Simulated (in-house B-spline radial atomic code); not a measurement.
**Pa: binding energies from hole states**

Wanted: ΔSCF binding energies of Pa.

Program: in-house B-spline radial atomic code version 1. Level of theory: Dirac-Coulomb relativistic LDA (MacDonald-Vosko exchange, VWN5), spherical fractional occupations, Fermi nucleus, basis-set limit. These are calculated values, not measurements, unless marked.

## Step 1: The atom as given

| Item | Value |
| --- | --- |
| element | protactinium (Z = 91) |
| charge | 0 |
| electrons | 91 |
| configuration | [Rn] 5f2 6d1 7s2 |
| Hamiltonian | Dirac-Coulomb |
| nucleus | Fermi, rms radius 5.700 fm |

The outer shells:

[Rn] 5f2 6d1 7s2
```
[Rn] core
5f [↑ ][↑ ][  ][  ][  ][  ][  ]
6d [↑ ][  ][  ][  ][  ]
7s [↑↓]
```

The boxes only draw the filling; these runs are spin-restricted and spherical.

Settings of the run:

```ini
Z = 91
electrons = 91.0
configuration = [Rn] 5f2 6d1 7s2
hamiltonian = dirac
method = lda_x_rel,vwn
spin_polarised = False
nucleus = fermi
rms_radius = 5.699522479557397
mass_number = 231
atomic_mass = 231.0358825
speed_of_light = 137.035999084
```

This reference run was done before. Its total energy is -27207.960418 hartree, and its levels are (the highest eight at most):

| orbital | occupation | energy (eV) | <r> (bohr) |
| --- | --- | --- | --- |
| 6s1/2 | 2 | -45.346 | 1.515 |
| 6p1/2 | 2 | -28.581 | 1.699 |
| 6p3/2 | 4 | -20.433 | 1.940 |
| 7s1/2 | 2 | -4.296 | 4.122 |
| 5f5/2 | 0.857143 | -2.948 | 1.580 |
| 6d3/2 | 0.4 | -2.820 | 3.200 |
| 6d5/2 | 0.6 | -2.353 | 3.409 |
| 5f7/2 | 1.14286 | -2.243 | 1.646 |

## Step 2: The 5f hole

The settings differ from step 1 so:

```diff
@@ -1,4 +1,4 @@
 Z = 91
-electrons = 91.0
-configuration = [Rn] 5f2 6d1 7s2
+electrons = 90.0
+configuration = 1s2 2s2 2p6 3s2 3p6 3d10 4s2 4p6 4d10 4f14 5s2 5p6 5d10 5f1 6s2 6p6 6d1 7s2
 hamiltonian = dirac
```

Results of the run (chosen fields of its result record, rounded):

```text
{
  "status": "converged",
  "iterations": 10,
  "energy [hartree]": {"total": -27207.685427, "kinetic": 32927.3995287, "nuclear": -69893.023156, "coulomb": 10147.0079304, "xc": -389.069730124},
  "qed [hartree]": {"self_energy": 32.00399, "uehling": -7.837658, "wichmann_kroll": 0.4123638},
  "recoil [hartree]": 0.03698613,
  "orbitals [hartree, bohr; first row names the columns]": [
    ["name", "occ", "eps", "<r>"],
    ["1s1/2", 2.0, -4107.2675, 0.013954],
    ["2s1/2", 2.0, -765.07497, 0.057777],
    ["2p1/2", 2.0, -738.51705, 0.046837],
    ["2p3/2", 4.0, -607.37709, 0.056866],
    ["3s1/2", 2.0, -192.86645, 0.15025],
    ["3p1/2", 2.0, -180.59739, 0.14113],
    ["3p3/2", 4.0, -150.43318, 0.1592],
    ["3d3/2", 4.0, -130.61706, 0.13726],
    ["3d5/2", 6.0, -124.41842, 0.14263],
    ["4s1/2", 2.0, -49.071864, 0.32697],
    ["4p1/2", 2.0, -43.523185, 0.32524],
    ["4p3/2", 4.0, -35.68813, 0.36148],
    ["4d3/2", 4.0, -26.729124, 0.35843],
    ["4d5/2", 6.0, -25.274404, 0.36939],
    ["4f5/2", 6.0, -13.453811, 0.35972],
    ["4f7/2", 8.0, -13.077, 0.36518],
    ["5s1/2", 2.0, -11.158461, 0.6841],
    ["5p1/2", 2.0, -9.0107606, 0.71229],
    ["5p3/2", 4.0, -7.1701639, 0.79115],
    ["5d3/2", 4.0, -4.0037252, 0.88899],
    ["5d5/2", 6.0, -3.7293377, 0.91704],
    ["5f5/2", 0.42857, -0.48949182, 1.4374],
    ["5f7/2", 0.57143, -0.45981558, 1.4732],
    ["6s1/2", 2.0, -2.0433095, 1.4956],
    ["6p1/2", 2.0, -1.4109611, 1.6632],
    ["6p3/2", 4.0, -1.091447, 1.8825],
    ["6d3/2", 0.4, -0.37835669, 2.7175],
    ["6d5/2", 0.6, -0.35316266, 2.8335],
    ["7s1/2", 2.0, -0.38452337, 3.6373]
  ],
  "sum_r [bohr^k]": {"-1": 768.1851, "1": 54.95193, "2": 87.72082},
  "energy_minus_base [hartree]": 0.274990607
}
```

Wall time 1.8 s (1 thread, shared host).

energy_minus_base is the energy less that of the reference run.

## Step 3: The 6s hole

The settings differ from step 2 so:

```diff
@@ -2,3 +2,3 @@
 electrons = 90.0
-configuration = 1s2 2s2 2p6 3s2 3p6 3d10 4s2 4p6 4d10 4f14 5s2 5p6 5d10 5f1 6s2 6p6 6d1 7s2
+configuration = 1s2 2s2 2p6 3s2 3p6 3d10 4s2 4p6 4d10 4f14 5s2 5p6 5d10 5f2 6s1 6p6 6d1 7s2
 hamiltonian = dirac
```

Results of the run:

```text
{
  "status": "converged",
  "iterations": 10,
  "energy [hartree]": {"total": -27206.1121379, "kinetic": 32924.2201139, "nuclear": -69890.1146596, "coulomb": 10148.8931621, "xc": -389.110754363},
  "qed [hartree]": {"self_energy": 31.99733, "uehling": -7.836046, "wichmann_kroll": 0.4122835},
  "recoil [hartree]": 0.03698298,
  "orbitals [hartree, bohr; first row names the columns]": [
    ["name", "occ", "eps", "<r>"],
    ["1s1/2", 2.0, -4107.278, 0.013953],
    ["2s1/2", 2.0, -765.0632, 0.057776],
    ["2p1/2", 2.0, -738.50885, 0.046837],
    ["2p3/2", 4.0, -607.36513, 0.056866],
    ["3s1/2", 2.0, -192.83795, 0.15025],
    ["3p1/2", 2.0, -180.56988, 0.14113],
    ["3p3/2", 4.0, -150.40439, 0.1592],
    ["3d3/2", 4.0, -130.58948, 0.13726],
    ["3d5/2", 6.0, -124.39028, 0.14262],
    ["4s1/2", 2.0, -49.045095, 0.32698],
    ["4p1/2", 2.0, -43.496444, 0.32525],
    ["4p3/2", 4.0, -35.661711, 0.36148],
    ["4d3/2", 4.0, -26.702436, 0.35843],
    ["4d5/2", 6.0, -25.247738, 0.36939],
    ["4f5/2", 6.0, -13.425413, 0.35974],
    ["4f7/2", 8.0, -13.048657, 0.36519],
    ["5s1/2", 2.0, -11.130571, 0.68428],
    ["5p1/2", 2.0, -8.983606, 0.71258],
    ["5p3/2", 4.0, -7.1451147, 0.79171],
    ["5d3/2", 4.0, -3.982273, 0.89034],
    ["5d5/2", 6.0, -3.7089227, 0.91857],
    ["5f5/2", 0.85714, -0.48244212, 1.4497],
    ["5f7/2", 1.1429, -0.45337872, 1.486],
    ["6s1/2", 1.0, -2.0415578, 1.4983],
    ["6p1/2", 2.0, -1.4113498, 1.6662],
    ["6p3/2", 4.0, -1.0935255, 1.885],
    ["6d3/2", 0.4, -0.38120283, 2.713],
    ["6d5/2", 0.6, -0.35586987, 2.8278],
    ["7s1/2", 2.0, -0.38562379, 3.632]
  ],
  "sum_r [bohr^k]": {"-1": 768.1532, "1": 54.96033, "2": 87.89863},
  "energy_minus_base [hartree]": 1.8482797
}
```

Wall time 1.9 s (1 thread, shared host).

Radial density 4πr²n(r) and radial functions P(r) = rR(r):

| r (bohr) | 4πr²n | 5f7/2 | 6s1/2 | 6d5/2 |
| --- | --- | --- | --- | --- |
| 0.00179 | 44.34 | 0.0000 | 0.0905 | 0.0000 |
| 0.00286 | 73.74 | 0.0000 | 0.1129 | 0.0001 |
| 0.00456 | 109.1 | 0.0000 | 0.1282 | 0.0003 |
| 0.00728 | 136.0 | 0.0000 | 0.1210 | 0.0011 |
| 0.0116 | 135.6 | 0.0002 | 0.0684 | 0.0039 |
| 0.0185 | 122.7 | 0.0009 | -0.0435 | 0.0123 |
| 0.0295 | 150.0 | 0.0043 | -0.1702 | 0.0350 |
| 0.0470 | 173.4 | 0.0192 | -0.1605 | 0.0816 |
| 0.0750 | 141.4 | 0.0710 | 0.1012 | 0.1359 |
| 0.120 | 169.7 | 0.2019 | 0.2625 | 0.1056 |
| 0.191 | 109.0 | 0.3805 | -0.1698 | -0.0866 |
| 0.304 | 121.3 | 0.3648 | -0.2883 | -0.1910 |
| 0.485 | 54.20 | -0.0921 | 0.4759 | 0.1068 |
| 0.773 | 33.63 | -0.6934 | 0.0889 | 0.3051 |
| 1.23 | 13.11 | -0.8568 | -0.9426 | -0.1334 |
| 1.97 | 5.480 | -0.5630 | -0.6516 | -0.6249 |
| 3.14 | 1.621 | -0.2192 | -0.1136 | -0.5640 |
| 5.00 | 0.3333 | -0.0459 | -0.0041 | -0.2249 |
| 7.97 | 0.007998 | -0.0034 | 0.0000 | -0.0311 |
| 12.7 | 6.384e-06 | 0.0000 | 0.0000 | -0.0009 |

Clear maxima of the radial density (full grid of the record): 0.0092, 0.047, 0.12, 0.30 bohr.

## Step 4: The 6p1/2 hole

In configurations, a minus sign after the shell means j = l − 1/2 and a plus sign j = l + 1/2; the count of electrons follows.

The settings differ from step 3 so:

```diff
@@ -2,3 +2,3 @@
 electrons = 90.0
-configuration = 1s2 2s2 2p6 3s2 3p6 3d10 4s2 4p6 4d10 4f14 5s2 5p6 5d10 5f2 6s1 6p6 6d1 7s2
+configuration = 1s2 2s2 2p6 3s2 3p6 3d10 4s2 4p6 4d10 4f14 5s2 5p6 5d10 5f2 6s2 6p-1 6p+4 6d1 7s2
 hamiltonian = dirac
```

Results of the run:

```text
{
  "status": "converged",
  "iterations": 10,
  "energy [hartree]": {"total": -27206.7410066, "kinetic": 32925.1939058, "nuclear": -69894.1400331, "coulomb": 10151.3569872, "xc": -389.151866571},
  "qed [hartree]": {"self_energy": 32.00294, "uehling": -7.83741, "wichmann_kroll": 0.4123485},
  "recoil [hartree]": 0.03698631,
  "orbitals [hartree, bohr; first row names the columns]": [
    ["name", "occ", "eps", "<r>"],
    ["1s1/2", 2.0, -4107.2483, 0.013953],
    ["2s1/2", 2.0, -765.0331, 0.057776],
    ["2p1/2", 2.0, -738.47961, 0.046837],
    ["2p3/2", 4.0, -607.33553, 0.056866],
    ["3s1/2", 2.0, -192.80724, 0.15025],
    ["3p1/2", 2.0, -180.53937, 0.14113],
    ["3p3/2", 4.0, -150.37377, 0.1592],
    ["3d3/2", 4.0, -130.55888, 0.13726],
    ["3d5/2", 6.0, -124.35964, 0.14262],
    ["4s1/2", 2.0, -49.014055, 0.32698],
    ["4p1/2", 2.0, -43.465465, 0.32525],
    ["4p3/2", 4.0, -35.63077, 0.36148],
    ["4d3/2", 4.0, -26.671513, 0.35844],
    ["4d5/2", 6.0, -25.216834, 0.36939],
    ["4f5/2", 6.0, -13.394516, 0.35975],
    ["4f7/2", 8.0, -13.01777, 0.3652],
    ["5s1/2", 2.0, -11.101163, 0.68435],
    ["5p1/2", 2.0, -8.9544739, 0.71269],
    ["5p3/2", 4.0, -7.1167553, 0.79193],
    ["5d3/2", 4.0, -3.9554258, 0.89099],
    ["5d5/2", 6.0, -3.6825149, 0.91935],
    ["5f5/2", 0.85714, -0.46518667, 1.4643],
    ["5f7/2", 1.1429, -0.43665675, 1.5021],
    ["6s1/2", 2.0, -2.0265252, 1.5015],
    ["6p1/2", 1.0, -1.3990005, 1.6712],
    ["6p3/2", 4.0, -1.0841588, 1.8916],
    ["6d3/2", 0.4, -0.37774773, 2.7302],
    ["6d5/2", 0.6, -0.35290015, 2.8454],
    ["7s1/2", 2.0, -0.38470319, 3.6418]
  ],
  "sum_r [bohr^k]": {"-1": 768.1974, "1": 54.90695, "2": 87.86032},
  "energy_minus_base [hartree]": 1.21941096
}
```

Wall time 1.8 s (1 thread, shared host).

## Step 5: The 6p3/2 hole

Settings of the run:

```ini
Z = 91
electrons = 90.0
configuration = 1s2 2s2 2p6 3s2 3p6 3d10 4s2 4p6 4d10 4f14 5s2 5p6 5d10 5f2 6s2 6p-2 6p+3 6d1 7s2
hamiltonian = dirac
method = lda_x_rel,vwn
spin_polarised = False
nucleus = fermi
rms_radius = 5.699522479557397
mass_number = 231
atomic_mass = 231.0358825
speed_of_light = 137.035999084
```

Results of the run:

```text
{
  "status": "converged",
  "iterations": 10,
  "energy [hartree]": {"total": -27207.0541089, "kinetic": 32926.3946929, "nuclear": -69898.3870478, "coulomb": 10154.1350212, "xc": -389.196775219},
  "qed [hartree]": {"self_energy": 32.00288, "uehling": -7.837585, "wichmann_kroll": 0.4123595},
  "recoil [hartree]": 0.03698176,
  "orbitals [hartree, bohr; first row names the columns]": [
    ["name", "occ", "eps", "<r>"],
    ["1s1/2", 2.0, -4107.206, 0.013954],
    ["2s1/2", 2.0, -764.99742, 0.057776],
    ["2p1/2", 2.0, -738.44338, 0.046837],
    ["2p3/2", 4.0, -607.30006, 0.056866],
    ["3s1/2", 2.0, -192.77325, 0.15025],
    ["3p1/2", 2.0, -180.50524, 0.14113],
    ["3p3/2", 4.0, -150.33986, 0.1592],
    ["3d3/2", 4.0, -130.52495, 0.13726],
    ["3d5/2", 6.0, -124.32576, 0.14262],
    ["4s1/2", 2.0, -48.980553, 0.32698],
    ["4p1/2", 2.0, -43.431944, 0.32525],
    ["4p3/2", 4.0, -35.597349, 0.36148],
    ["4d3/2", 4.0, -26.638134, 0.35844],
    ["4d5/2", 6.0, -25.183488, 0.3694],
    ["4f5/2", 6.0, -13.361256, 0.35975],
    ["4f7/2", 8.0, -12.984523, 0.36521],
    ["5s1/2", 2.0, -11.06906, 0.68439],
    ["5p1/2", 2.0, -8.9225127, 0.71276],
    ["5p3/2", 4.0, -7.0852596, 0.79209],
    ["5d3/2", 4.0, -3.9250285, 0.89153],
    ["5d5/2", 6.0, -3.6524461, 0.91999],
    ["5f5/2", 0.85714, -0.44401464, 1.4816],
    ["5f7/2", 1.1429, -0.41605363, 1.5214],
    ["6s1/2", 2.0, -2.0069171, 1.5051],
    ["6p1/2", 2.0, -1.3823902, 1.677],
    ["6p3/2", 3.0, -1.0710282, 1.8997],
    ["6d3/2", 0.4, -0.37218875, 2.755],
    ["6d5/2", 0.6, -0.34801288, 2.8713],
    ["7s1/2", 2.0, -0.38292644, 3.6577]
  ],
  "sum_r [bohr^k]": {"-1": 768.2441, "1": 54.83078, "2": 87.74818},
  "energy_minus_base [hartree]": 0.906308666
}
```

Run time: 1.8 s. Hardware: 1 thread, shared host.

## Step 6: The 6d hole

Settings of the run:

```ini
Z = 91
electrons = 90.0
configuration = 1s2 2s2 2p6 3s2 3p6 3d10 4s2 4p6 4d10 4f14 5s2 5p6 5d10 5f2 6s2 6p6 7s2
hamiltonian = dirac
method = lda_x_rel,vwn
spin_polarised = False
nucleus = fermi
rms_radius = 5.699522479557397
mass_number = 231
atomic_mass = 231.0358825
speed_of_light = 137.035999084
```

Results of the run:

```text
{
  "status": "converged",
  "iterations": 10,
  "energy [hartree]": {"total": -27207.7553022, "kinetic": 32927.0790045, "nuclear": -69907.3714962, "coulomb": 10161.8604077, "xc": -389.323218213},
  "qed [hartree]": {"self_energy": 32.00306, "uehling": -7.837495, "wichmann_kroll": 0.4123553},
  "recoil [hartree]": 0.03698286,
  "orbitals [hartree, bohr; first row names the columns]": [
    ["name", "occ", "eps", "<r>"],
    ["1s1/2", 2.0, -4107.107, 0.013954],
    ["2s1/2", 2.0, -764.90452, 0.057776],
    ["2p1/2", 2.0, -738.34908, 0.046837],
    ["2p3/2", 4.0, -607.20688, 0.056866],
    ["3s1/2", 2.0, -192.68261, 0.15025],
    ["3p1/2", 2.0, -180.41438, 0.14113],
    ["3p3/2", 4.0, -150.24922, 0.1592],
    ["3d3/2", 4.0, -130.43444, 0.13726],
    ["3d5/2", 6.0, -124.23532, 0.14263],
    ["4s1/2", 2.0, -48.890324, 0.32698],
    ["4p1/2", 2.0, -43.341691, 0.32525],
    ["4p3/2", 4.0, -35.507208, 0.36149],
    ["4d3/2", 4.0, -26.548097, 0.35845],
    ["4d5/2", 6.0, -25.093495, 0.3694],
    ["4f5/2", 6.0, -13.271412, 0.35977],
    ["4f7/2", 8.0, -12.894696, 0.36522],
    ["5s1/2", 2.0, -10.981008, 0.68443],
    ["5p1/2", 2.0, -8.8345965, 0.71282],
    ["5p3/2", 4.0, -6.9977846, 0.79223],
    ["5d3/2", 4.0, -3.8385739, 0.89212],
    ["5d5/2", 6.0, -3.566318, 0.92074],
    ["5f5/2", 0.85714, -0.37302614, 1.5281],
    ["5f7/2", 1.1429, -0.34629498, 1.5751],
    ["6s1/2", 2.0, -1.9353125, 1.5129],
    ["6p1/2", 2.0, -1.3171661, 1.6912],
    ["6p3/2", 4.0, -1.0139683, 1.9221],
    ["7s1/2", 2.0, -0.36450275, 3.7467]
  ],
  "sum_r [bohr^k]": {"-1": 768.3428, "1": 54.32606, "2": 85.17166},
  "energy_minus_base [hartree]": 0.205115362
}
```

It took 1.7 s on 1 thread, shared host.

## Step 7: The 7s hole

The settings differ from step 6 so:

```diff
@@ -2,3 +2,3 @@
 electrons = 90.0
-configuration = 1s2 2s2 2p6 3s2 3p6 3d10 4s2 4p6 4d10 4f14 5s2 5p6 5d10 5f2 6s2 6p6 7s2
+configuration = 1s2 2s2 2p6 3s2 3p6 3d10 4s2 4p6 4d10 4f14 5s2 5p6 5d10 5f2 6s2 6p6 6d1 7s1
 hamiltonian = dirac
```

Results of the run:

```text
{
  "status": "converged",
  "iterations": 10,
  "energy [hartree]": {"total": -27207.7116638, "kinetic": 32926.8014507, "nuclear": -69911.2535367, "coulomb": 10166.1292375, "xc": -389.388815322},
  "qed [hartree]": {"self_energy": 32.00205, "uehling": -7.837251, "wichmann_kroll": 0.412343},
  "recoil [hartree]": 0.03698284,
  "orbitals [hartree, bohr; first row names the columns]": [
    ["name", "occ", "eps", "<r>"],
    ["1s1/2", 2.0, -4107.0609, 0.013954],
    ["2s1/2", 2.0, -764.85568, 0.057776],
    ["2p1/2", 2.0, -738.30047, 0.046837],
    ["2p3/2", 4.0, -607.15798, 0.056866],
    ["3s1/2", 2.0, -192.63453, 0.15025],
    ["3p1/2", 2.0, -180.36625, 0.14113],
    ["3p3/2", 4.0, -150.20115, 0.1592],
    ["3d3/2", 4.0, -130.38607, 0.13726],
    ["3d5/2", 6.0, -124.18699, 0.14263],
    ["4s1/2", 2.0, -48.842469, 0.32698],
    ["4p1/2", 2.0, -43.293827, 0.32525],
    ["4p3/2", 4.0, -35.459355, 0.36149],
    ["4d3/2", 4.0, -26.50019, 0.35845],
    ["4d5/2", 6.0, -25.045593, 0.3694],
    ["4f5/2", 6.0, -13.223577, 0.35977],
    ["4f7/2", 8.0, -12.846863, 0.36522],
    ["5s1/2", 2.0, -10.933202, 0.68443],
    ["5p1/2", 2.0, -8.7867637, 0.71281],
    ["5p3/2", 4.0, -6.9498658, 0.79218],
    ["5d3/2", 4.0, -3.790356, 0.89202],
    ["5d5/2", 6.0, -3.5180267, 0.92064],
    ["5f5/2", 0.85714, -0.32728616, 1.5501],
    ["5f7/2", 1.1429, -0.30097857, 1.6023],
    ["6s1/2", 2.0, -1.8871166, 1.5151],
    ["6p1/2", 2.0, -1.2708247, 1.6968],
    ["6p3/2", 4.0, -0.97059001, 1.933],
    ["6d3/2", 0.4, -0.30761068, 2.937],
    ["6d5/2", 0.6, -0.28734086, 3.0724],
    ["7s1/2", 1.0, -0.34333323, 3.815]
  ],
  "sum_r [bohr^k]": {"-1": 768.3855, "1": 53.77398, "2": 81.19301},
  "energy_minus_base [hartree]": 0.248753771
}
```

It took 1.8 s on 1 thread, shared host.

## Step 8: Binding energies

| hole | ΔSCF (eV) | −ε of the parent (eV) | −ε less ΔSCF (eV) |
| --- | --- | --- | --- |
| 5f | 7.483 | - | - |
| 6s | 50.294 | 45.346 | -4.95 |
| 6p1/2 | 33.182 | 28.581 | -4.60 |
| 6p3/2 | 24.662 | 20.433 | -4.23 |
| 6d | 5.581 | - | - |
| 7s | 6.769 | 4.296 | -2.47 |

What this shows: With relativistic LDA the orbital energies fall short of the binding energies, by 4.9 eV for 6s: an electron's repulsion with itself pushes the levels up, so −ε is no binding energy here. A dash stands where an open shell is averaged over j, so that no single parent level belongs to the hole. Values are for the free atom, measured from the vacuum level.
